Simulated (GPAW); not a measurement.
# GeOs (R-3m) in GPAW: notebook

One crystal, GeOs, is run at these levels: LDA, PBE, PBEsol; tasks: relaxation of cell and atoms.

All numbers are computed with GPAW 26.7.0; they aren't measurements. Logs are shortened: lines on timing, memory, paths and dates and some standing lists are left out, and cuts for length are marked. The log counts tension as positive stress, the text compression.

### Step 1. The crystal as given

Symmetry: R-3m, No. 166, trigonal system. The conventional cell has a = 3.652 Å, b = 3.652 Å, c = 8.202 Å, α = 90.00°, β = 90.00°, γ = 120.00°. Around Ge (site symmetry -3m) lie 6 Os at 2.51 Å. Os (site symmetry -3m) is surrounded by 6 Ge at 2.51 Å.

The cell was built by a generator and needn't be a form met in nature.

### Step 2. Relaxation of cell and atoms, LDA

Input file run.py:

```python
from ase.filters import FrechetCellFilter
from ase.io import read, write
from ase.optimize import BFGS
from gpaw import GPAW, PW

atoms = read('POSCAR')

calc = GPAW(mode=PW(600),
            xc='LDA',
            kpts={'size': (9, 9, 9), 'gamma': True},
            occupations={'name': 'fermi-dirac', 'width': 0.05},
            nbands=19,
            convergence={'density': 1e-05, 'forces': 0.0001},
            maxiter=150,
            txt='gpaw.txt')
atoms.calc = calc
opt = BFGS(FrechetCellFilter(atoms), trajectory='relax.traj', logfile='-')
done = opt.run(fmax=0.02, steps=60)
calc.write('gs.gpw')
write('result.traj', atoms)
print('Converged:', done)
print('Cell:', atoms.cell.cellpar().round(4))
print('Volume:', round(atoms.get_volume(), 4))
print(atoms.get_scaled_positions().round(5))
```

Input file POSCAR:

```
GeOs
1.0
    1.8259516817      1.0542136950      2.7341530300
   -1.8259516817      1.0542136950      2.7341530300
    0.0000000000     -2.1084273900      2.7341530300
Ge Os
1 1
Direct
    0.5000000000      0.5000000000      0.5000000000
    0.0000000000      0.0000000000      0.0000000000
```

Potentials or basis: the program's PAW data sets (release 1.2.1) made for this functional, pw.

Started as:

```sh
OMP_NUM_THREADS=1 python run.py
```

gpaw.txt:

```text
__  _  _
 | _ |_)|_||  |
 |__||  | ||/\| - 26.7.0

Input parameters:
  mode=PW(ecut=600.0),
  convergence={'density': 1e-05, 'forces': 0.0001},
  kpts=MonkhorstPack(size=(9, 9, 9), gamma=True),
  maxiter=150,
  nbands=19,
  occupations=Occupations(name='fermi-dirac', width=0.05),
  xc=XC(name='LDA')

Diagonalizing LCAO Hamiltonian
Converting LCAO to pw mode

       Ge

       Os

Atoms  # Å, Bohr magnetons
|   | symbol |        x |        y |        z |    initial magnetic moments |
|---|--------|----------|----------|----------|-----------------------------|
| 0 |     Ge | 0.000000 | 0.000000 | 4.101230 | ( 0.0000,  0.0000,  0.0000) |
| 1 |     Os | 0.000000 | 0.000000 | 0.000000 | ( 0.0000,  0.0000,  0.0000) |

Unit cell  # Å
| periodic |         x |         y |        z |  lengths |    angles |
|----------|-----------|-----------|----------|----------|-----------|
|      yes |  1.825952 |  1.054214 | 2.734153 | 3.452689 | 63.855468 |
|      yes | -1.825952 |  1.054214 | 2.734153 | 3.452689 | 63.855468 |
|      yes |  0.000000 | -2.108427 | 2.734153 | 3.452689 | 63.855468 |

Number of symmetries: 12
Symmetry operations  # r_c * U_cc + t_c -> r_c
|    | kind |            matrix            |
|----|------|------------------------------|
|  0 |  E   |  1, 0, 0,  0, 1, 0,  0, 0, 1 |
|  1 |  σ   |  1, 0, 0,  0, 0, 1,  0, 1, 0 |
|  2 |  σ   |  0, 1, 0,  1, 0, 0,  0, 0, 1 |
|  3 |  C3  |  0, 1, 0,  0, 0, 1,  1, 0, 0 |
|  4 |  C3  |  0, 0, 1,  1, 0, 0,  0, 1, 0 |
|  5 |  σ   |  0, 0, 1,  0, 1, 0,  1, 0, 0 |
|  6 |  C2  |  0, 0,-1,  0,-1, 0, -1, 0, 0 |
|  7 |  S6  |  0, 0,-1, -1, 0, 0,  0,-1, 0 |
[... 188 lines left out ...]
|         15 |        25.669 |     0.000 |
|         16 |        26.561 |     0.000 |
|        ... |               |           |
|         18 |        26.601 |     0.000 |

No gap
No difference between direct/indirect transitions

Stress tensor  # eV/Ang^3
|         x |        y |         z |
|-----------|----------|-----------|
|  0.012070 | 0.000000 | -0.000000 |
|  0.000000 | 0.012070 |  0.000000 |
| -0.000000 | 0.000000 |  0.090038 |

Forces  # eV/Ang
|        x |        y |       z |
|----------|----------|---------|
| -0.00000 | -0.00000 | 0.00000 |  # Ge   0
|  0.00000 |  0.00000 | 0.00000 |  # Os   1

Interpolating wave functions to new cell

       Ge

       Os

Atoms  # Å, Bohr magnetons
|   | symbol |        x |         y |        z |    initial magnetic moments |
|---|--------|----------|-----------|----------|-----------------------------|
| 0 |     Ge | 0.000000 | -0.000000 | 4.059794 | ( 0.0000,  0.0000,  0.0000) |
| 1 |     Os | 0.000000 |  0.000000 | 0.000000 | ( 0.0000,  0.0000,  0.0000) |
[... 208 lines left out ...]
|         15 |        25.948 |     0.000 |
|         16 |        26.870 |     0.000 |
|        ... |               |           |
|         18 |        26.963 |     0.000 |

No gap
No difference between direct/indirect transitions

Stress tensor  # eV/Ang^3
|         x |         y |        z |
|-----------|-----------|----------|
| -0.005800 | -0.000000 | 0.000000 |
| -0.000000 | -0.005800 | 0.000000 |
|  0.000000 |  0.000000 | 0.082333 |

Forces  # eV/Ang
|       x |        y |       z |
|---------|----------|---------|
| 0.00000 |  0.00000 | 0.00000 |  # Ge   0
| 0.00000 | -0.00000 | 0.00000 |  # Os   1

Interpolating wave functions to new cell

       Ge

       Os

Atoms  # Å, Bohr magnetons
|   | symbol |         x |         y |        z |    initial magnetic moments |
|---|--------|-----------|-----------|----------|-----------------------------|
| 0 |     Ge | -0.000000 | -0.000000 | 3.696136 | ( 0.0000,  0.0000,  0.0000) |
| 1 |     Os |  0.000000 | -0.000000 | 0.000000 | ( 0.0000,  0.0000,  0.0000) |

Unit cell  # Å
| periodic |         x |         y |        z |  lengths |    angles |
|----------|-----------|-----------|----------|----------|-----------|
|      yes |  1.824093 |  1.053141 | 2.464091 | 3.241630 | 68.486649 |
|      yes | -1.824093 |  1.053141 | 2.464091 | 3.241630 | 68.486649 |
|      yes |  0.000000 | -2.106281 | 2.464091 | 3.241630 | 68.486649 |

Number of symmetries: 12
Symmetry operations  # r_c * U_cc + t_c -> r_c
|    | kind |            matrix            |
|----|------|------------------------------|
|  0 |  E   |  1, 0, 0,  0, 1, 0,  0, 0, 1 |
|  1 |  σ   |  1, 0, 0,  0, 0, 1,  0, 1, 0 |
|  2 |  σ   |  0, 1, 0,  1, 0, 0,  0, 0, 1 |
|  3 |  C3  |  0, 1, 0,  0, 0, 1,  1, 0, 0 |
|  4 |  C3  |  0, 0, 1,  1, 0, 0,  0, 1, 0 |
|  5 |  σ   |  0, 0, 1,  0, 1, 0,  1, 0, 0 |
|  6 |  C2  |  0, 0,-1,  0,-1, 0, -1, 0, 0 |
|  7 |  S6  |  0, 0,-1, -1, 0, 0,  0,-1, 0 |
[... 189 lines left out ...]
|         15 |        27.734 |     0.000 |
|         16 |        29.028 |     0.000 |
|        ... |               |           |
|         18 |        29.581 |     0.000 |

No gap
No difference between direct/indirect transitions

Stress tensor  # eV/Ang^3
|         x |         y |        z |
[... 66 lines left out ...]

Atoms  # Å, Bohr magnetons
|   | symbol |        x |         y |        z |    initial magnetic moments |
|---|--------|----------|-----------|----------|-----------------------------|
| 0 |     Ge | 0.000000 | -0.000000 | 2.841502 | ( 0.0000,  0.0000,  0.0000) |
| 1 |     Os | 0.000000 | -0.000000 | 0.000000 | ( 0.0000,  0.0000,  0.0000) |
[... 216 lines left out ...]
Stress tensor  # eV/Ang^3
|         x |         y |         z |
|-----------|-----------|-----------|
| -0.287190 | -0.000000 |  0.000000 |
|  0.000000 | -0.287190 |  0.000000 |
|  0.000000 |  0.000000 | -0.071999 |

Forces  # eV/Ang
|       x |        y |        z |
|---------|----------|----------|
| 0.00000 | -0.00000 |  0.00000 |  # Ge   0
| 0.00000 | -0.00000 | -0.00000 |  # Os   1

Interpolating wave functions to new cell

       Ge

       Os

Atoms  # Å, Bohr magnetons
|   | symbol |        x |         y |        z |    initial magnetic moments |
|---|--------|----------|-----------|----------|-----------------------------|
| 0 |     Ge | 0.000000 | -0.000000 | 2.571098 | ( 0.0000,  0.0000,  0.0000) |
| 1 |     Os | 0.000000 | -0.000000 | 0.000000 | ( 0.0000,  0.0000,  0.0000) |
[... 216 lines left out ...]
Stress tensor  # eV/Ang^3
|         x |         y |         z |
|-----------|-----------|-----------|
| -0.249623 | -0.000000 |  0.000000 |
| -0.000000 | -0.249623 | -0.000000 |
|  0.000000 | -0.000000 | -0.182848 |

Forces  # eV/Ang
|       x |        y |       z |
|---------|----------|---------|
| 0.00000 |  0.00000 | 0.00000 |  # Ge   0
| 0.00000 | -0.00000 | 0.00000 |  # Os   1

Interpolating wave functions to new cell

       Ge

       Os

Atoms  # Å, Bohr magnetons
|   | symbol |        x |         y |        z |    initial magnetic moments |
|---|--------|----------|-----------|----------|-----------------------------|
| 0 |     Ge | 0.000000 | -0.000000 | 2.596987 | ( 0.0000,  0.0000,  0.0000) |
| 1 |     Os | 0.000000 | -0.000000 | 0.000000 | ( 0.0000,  0.0000,  0.0000) |
[... 216 lines left out ...]
Stress tensor  # eV/Ang^3
|         x |         y |         z |
|-----------|-----------|-----------|
| -0.114067 |  0.000000 |  0.000000 |
|  0.000000 | -0.114067 |  0.000000 |
|  0.000000 |  0.000000 | -0.074953 |

Forces  # eV/Ang
|       x |        y |        z |
|---------|----------|----------|
| 0.00000 | -0.00000 |  0.00000 |  # Ge   0
| 0.00000 |  0.00000 | -0.00000 |  # Os   1

Interpolating wave functions to new cell

       Ge

       Os

Atoms  # Å, Bohr magnetons
|   | symbol |        x |         y |        z |    initial magnetic moments |
|---|--------|----------|-----------|----------|-----------------------------|
| 0 |     Ge | 0.000000 | -0.000000 | 2.589192 | ( 0.0000,  0.0000,  0.0000) |
| 1 |     Os | 0.000000 | -0.000000 | 0.000000 | ( 0.0000,  0.0000,  0.0000) |
[... 216 lines left out ...]
Stress tensor  # eV/Ang^3
|         x |         y |         z |
|-----------|-----------|-----------|
| -0.012462 |  0.000000 |  0.000000 |
|  0.000000 | -0.012462 |  0.000000 |
| -0.000000 |  0.000000 | -0.015248 |

Forces  # eV/Ang
|       x |        y |        z |
|---------|----------|----------|
| 0.00000 |  0.00000 |  0.00000 |  # Ge   0
| 0.00000 | -0.00000 | -0.00000 |  # Os   1

Interpolating wave functions to new cell

       Ge

       Os

Atoms  # Å, Bohr magnetons
|   | symbol |        x |         y |        z |    initial magnetic moments |
|---|--------|----------|-----------|----------|-----------------------------|
| 0 |     Ge | 0.000000 | -0.000000 | 2.604021 | ( 0.0000,  0.0000,  0.0000) |
| 1 |     Os | 0.000000 | -0.000000 | 0.000000 | ( 0.0000,  0.0000,  0.0000) |
[... 215 lines left out ...]
Stress tensor  # eV/Ang^3
|         x |         y |         z |
|-----------|-----------|-----------|
| -0.000564 |  0.000000 |  0.000000 |
|  0.000000 | -0.000564 | -0.000000 |
| -0.000000 | -0.000000 |  0.003092 |

Forces  # eV/Ang
|       x |        y |        z |
|---------|----------|----------|
| 0.00000 | -0.00000 |  0.00000 |  # Ge   0
| 0.00000 |  0.00000 | -0.00000 |  # Os   1

Interpolating wave functions to new cell

       Ge

       Os

Atoms  # Å, Bohr magnetons
|   | symbol |         x |         y |        z |    initial magnetic moments |
|---|--------|-----------|-----------|----------|-----------------------------|
| 0 |     Ge | -0.000000 | -0.000000 | 2.598699 | ( 0.0000,  0.0000,  0.0000) |
| 1 |     Os |  0.000000 | -0.000000 | 0.000000 | ( 0.0000,  0.0000,  0.0000) |

Unit cell  # Å
| periodic |         x |         y |        z |  lengths |    angles |
|----------|-----------|-----------|----------|----------|-----------|
|      yes |  2.122221 |  1.225265 | 1.732466 | 3.001089 | 90.007050 |
|      yes | -2.122221 |  1.225265 | 1.732466 | 3.001089 | 90.007050 |
|      yes | -0.000000 | -2.450530 | 1.732466 | 3.001089 | 90.007050 |

Number of symmetries: 12
Symmetry operations  # r_c * U_cc + t_c -> r_c
|    | kind |            matrix            |
|----|------|------------------------------|
|  0 |  E   |  1, 0, 0,  0, 1, 0,  0, 0, 1 |
|  1 |  σ   |  1, 0, 0,  0, 0, 1,  0, 1, 0 |
|  2 |  σ   |  0, 1, 0,  1, 0, 0,  0, 0, 1 |
|  3 |  C3  |  0, 1, 0,  0, 0, 1,  1, 0, 0 |
|  4 |  C3  |  0, 0, 1,  1, 0, 0,  0, 1, 0 |
|  5 |  σ   |  0, 0, 1,  0, 1, 0,  1, 0, 0 |
|  6 |  C2  |  0, 0,-1,  0,-1, 0, -1, 0, 0 |
|  7 |  S6  |  0, 0,-1, -1, 0, 0,  0,-1, 0 |
[... 185 lines left out ...]
|         15 |        31.823 |     0.000 |
|         16 |        31.823 |     0.000 |
|        ... |               |           |
|         18 |        36.769 |     0.000 |

No gap
No difference between direct/indirect transitions

Stress tensor  # eV/Ang^3
|         x |        y |         z |
|-----------|----------|-----------|
|  0.000231 | 0.000000 | -0.000000 |
|  0.000000 | 0.000231 | -0.000000 |
| -0.000000 | 0.000000 | -0.000017 |

Forces  # eV/Ang
|       x |        y |        z |
|---------|----------|----------|
| 0.00000 | -0.00000 | -0.00000 |  # Ge   0
| 0.00000 | -0.00000 | -0.00000 |  # Os   1

# Writing to gs.gpw (mode='')
```

It took 4.6 min on 1 thread of Arm Neoverse V1, shared host; peak memory 0.27 GiB.

What came out:

| Item | Value |
| --- | --- |
| Free energy | -17.6520 eV |
| Relaxed volume | 13.51 Å³/atom |
| Relaxed cell | a = 3.001 Å, b = 3.001 Å, c = 3.001 Å, α = 90.01°, β = 90.01°, γ = 90.01° |
| Space group after relaxing (to 0.05 Å) | Pm-3m (No. 221) |
| Energy gained by relaxing | 699.1 meV/atom |
| Ionic steps | 11 |
| Pressure after relaxing | 0.0 GPa |
| Band gap on the k mesh | none (metal or under the smearing width) |

The path:
```csv
step,energy change (eV),largest force (eV/Å),pressure (GPa),volume (Å³)
1,0.0000,0.0000,-6.10,31.58
2,-0.0278,0.0000,-3.78,31.17
3,-0.1797,0.0000,15.78,28.40
4,-0.2972,0.0000,23.57,27.34
5,-0.5628,0.0000,31.84,26.01
6,-0.8979,0.0000,34.52,25.08
7,-1.1173,0.0000,36.43,24.48
8,-1.3276,0.0000,16.19,25.72
9,-1.3968,0.0000,2.15,26.83
10,-1.3981,0.0000,-0.10,27.04
11,-1.3982,0.0000,-0.02,27.03
```

Final structure:
```cif
data_structure
_symmetry_space_group_name_H-M 'P 1'
_symmetry_Int_Tables_number 1
_cell_length_a 3.0011
_cell_length_b 3.0011
_cell_length_c 3.0011
_cell_angle_alpha 90.007
_cell_angle_beta 90.007
_cell_angle_gamma 90.007
_cell_volume 27.03
loop_
_atom_site_label
_atom_site_type_symbol
_atom_site_fract_x
_atom_site_fract_y
_atom_site_fract_z
_atom_site_occupancy
Ge1 Ge 0.50000 0.50000 0.50000 1
Os1 Os 0.00000 0.00000 0.00000 1
```

Caveat: the real-space grid changes only in steps as the cell moves. Spin-orbit coupling is left out, which matters for the levels of Os.

### Step 3. Relaxation of cell and atoms, PBE

run.py: that of step 2 with these lines changed.

```diff
@@ -1,3 +1,4 @@
+from ase import Atoms
 from ase.filters import FrechetCellFilter
-from ase.io import read, write
+from ase.io import write
 from ase.optimize import BFGS
@@ -5,6 +6,12 @@
 
-atoms = read('POSCAR')
+atoms = Atoms(['Ge', 'Os'],
+              cell=[[1.8259516817, 1.054213695, 2.73415303],
+                    [-1.8259516817, 1.054213695, 2.73415303],
+                    [0.0, -2.10842739, 2.73415303]],
+              scaled_positions=[[0.5, 0.5, 0.5],
+                                [0.0, 0.0, 0.0]],
+              pbc=True)
 
 calc = GPAW(mode=PW(600),
-            xc='LDA',
+            xc='PBE',
             kpts={'size': (9, 9, 9), 'gamma': True},
```

Potentials or basis: GPAW PAW data sets (gpaw-data 1.2.1), pw.

Started as:

```sh
OMP_NUM_THREADS=1 python run.py
```

Wall time 4.5 min (1 thread of Arm Neoverse V1, shared host); peak memory 0.33 GiB.

Results (log left out):

```yaml
Free_energy: -15.3649 eV
Relaxed_volume: 14.22 Å³/atom
Relaxed_cell: a = 3.052 Å, b = 3.052 Å, c = 3.052 Å, α = 90.00°, β = 90.00°, γ = 90.00°
Space_group_after_relaxing_to_0.05_Å: Pm-3m (No. 221)
Energy_gained_by_relaxing: 650.6 meV/atom
Ionic_steps: 10
Pressure_after_relaxing: -0.2 GPa
Band_gap_on_the_k_mesh: none (metal or under the smearing width)
```

Step by step:
| step | energy change (eV) | largest force (eV/Å) | pressure (GPa) | volume (Å³) |
| --- | --- | --- | --- | --- |
| 1 | 0.0000 | 0.0000 | 5.14 | 31.58 |
| 2 | -0.0262 | 0.0000 | 2.70 | 31.92 |
| 3 | -0.1535 | 0.0000 | -12.76 | 34.41 |
| 4 | -0.2123 | 0.0000 | -12.98 | 34.25 |
| 5 | -0.5618 | 0.0000 | -13.18 | 32.98 |
| 6 | -0.8895 | 0.0000 | -14.37 | 31.79 |
| 7 | -1.1859 | 0.0000 | -10.77 | 30.14 |
| 8 | -1.2849 | 0.0000 | -0.12 | 28.49 |
| 9 | -1.2983 | 0.0000 | -0.19 | 28.45 |
| 10 | -1.3011 | 0.0000 | -0.15 | 28.44 |

Final structure:
```
CELL_PARAMETERS angstrom
2.15835 1.24613 1.76223
-2.15835 1.24613 1.76223
0.00000 -2.49225 1.76223
ATOMIC_POSITIONS crystal
Ge 0.50000 0.50000 0.50000
Os 0.00000 0.00000 0.00000
```

Levels at points of the mesh, in eV from the Fermi level:
```tsv
k point	band 7	band 8	band 9	band 10	band 11	band 12
(0.00, 0.00, 0.00)	-0.49	-0.49	-0.49	2.03	2.03	2.03
```

Caveat: the real-space grid changes only in steps as the cell moves. Spin-orbit coupling is left out, which matters for the levels of Os.

### Step 4. Relaxation of cell and atoms, PBEsol

Input file run.py:

```python
from ase.filters import FrechetCellFilter
from ase.io import read, write
from ase.optimize import BFGS
from gpaw import GPAW, PW, setup_paths

setup_paths.insert(0, '.')

atoms = read('POSCAR')

calc = GPAW(mode=PW(600),
            xc='PBEsol',
            kpts={'size': (9, 9, 9), 'gamma': True},
            occupations={'name': 'fermi-dirac', 'width': 0.05},
            nbands=19,
            convergence={'density': 1e-05, 'forces': 0.0001},
            maxiter=150,
            txt='gpaw.txt')
atoms.calc = calc
opt = BFGS(FrechetCellFilter(atoms), trajectory='relax.traj', logfile='-')
done = opt.run(fmax=0.02, steps=60)
calc.write('gs.gpw')
write('result.traj', atoms)
print('Converged:', done)
print('Cell:', atoms.cell.cellpar().round(4))
print('Volume:', round(atoms.get_volume(), 4))
print(atoms.get_scaled_positions().round(5))
```

POSCAR is that of step 2.

Potentials or basis: PAW data sets generated in the run's folder for this functional, pw.

Started as:

```sh
gpaw-setup -f PBEsol Ge Os
OMP_NUM_THREADS=1 python run.py
```

Wall time 4.1 min (1 thread of Arm Neoverse V1, shared host); peak memory 0.27 GiB.

It converged, with:

- Free energy: -16.8913 eV
- Relaxed volume: 13.78 Å³/atom
- Relaxed cell: a = 3.020 Å, b = 3.020 Å, c = 3.020 Å, α = 89.95°, β = 89.95°, γ = 89.95°
- Space group after relaxing (to 0.05 Å): Pm-3m (No. 221)
- Energy gained by relaxing: 706.6 meV/atom
- Ionic steps: 9
- Pressure after relaxing: 0.0 GPa
- Band gap on the k mesh: none (metal or under the smearing width)

Stress tensor (GPa, compression positive):
```
 0.05  0.00  0.00
 0.00  0.05  0.00
 0.00  0.00 -0.22
```

Step by step:
| step | energy change (eV) | largest force (eV/Å) | pressure (GPa) | volume (Å³) |
| --- | --- | --- | --- | --- |
| 1 | 0.0000 | 0.0000 | -1.81 | 31.58 |
| 2 | -0.0186 | 0.0000 | -1.25 | 31.46 |
| 3 | -0.3481 | 0.0000 | 0.23 | 30.52 |
| 4 | -0.7358 | 0.0000 | -1.71 | 29.75 |
| 5 | -1.1076 | 0.0000 | -3.87 | 28.88 |
| 6 | -1.3699 | 0.0000 | -1.86 | 27.86 |
| 7 | -1.3400 | 0.0000 | 8.24 | 26.92 |
| 8 | -1.4114 | 0.0000 | -0.59 | 27.61 |
| 9 | -1.4131 | 0.0000 | -0.04 | 27.55 |

Final structure:
```
CELL_PARAMETERS angstrom
2.13471 1.23247 1.74525
-2.13471 1.23247 1.74525
0.00000 -2.46495 1.74525
ATOMIC_POSITIONS crystal
Ge 0.50000 0.50000 0.50000
Os 0.00000 0.00000 0.00000
```

Levels at points of the mesh, in eV from the Fermi level:
```csv
k point,band 7,band 8,band 9,band 10,band 11,band 12
"(0.00, 0.00, 0.00)",-0.49,-0.49,-0.49,2.05,2.05,2.06
```

Caveat: the real-space grid changes only in steps as the cell moves. Spin-orbit coupling is left out, which matters for the levels of Os.

### Step 5. Overview

```csv
level,potentials or basis,gap on the mesh (eV),pressure (GPa),relaxed volume (Å³/atom)
LDA,"the program's PAW data sets (release 1.2.1) made for this functional, pw",none,0.0,13.51
PBE,"GPAW PAW data sets (gpaw-data 1.2.1), pw",none,-0.2,14.22
PBEsol,"PAW data sets generated in the run's folder for this functional, pw",none,0.0,13.78
```

Alike in all rows: task relaxation of cell and atoms; no spin polarisation; cell relaxed; k mesh 9 × 9 × 9; cutoff (eV) 600; smearing fermi-dirac 0.05 eV.

Caveats: the real-space grid changes only in steps as the cell moves.

Total energies depend on the potentials used, so only differences within one code and one set of settings carry meaning.
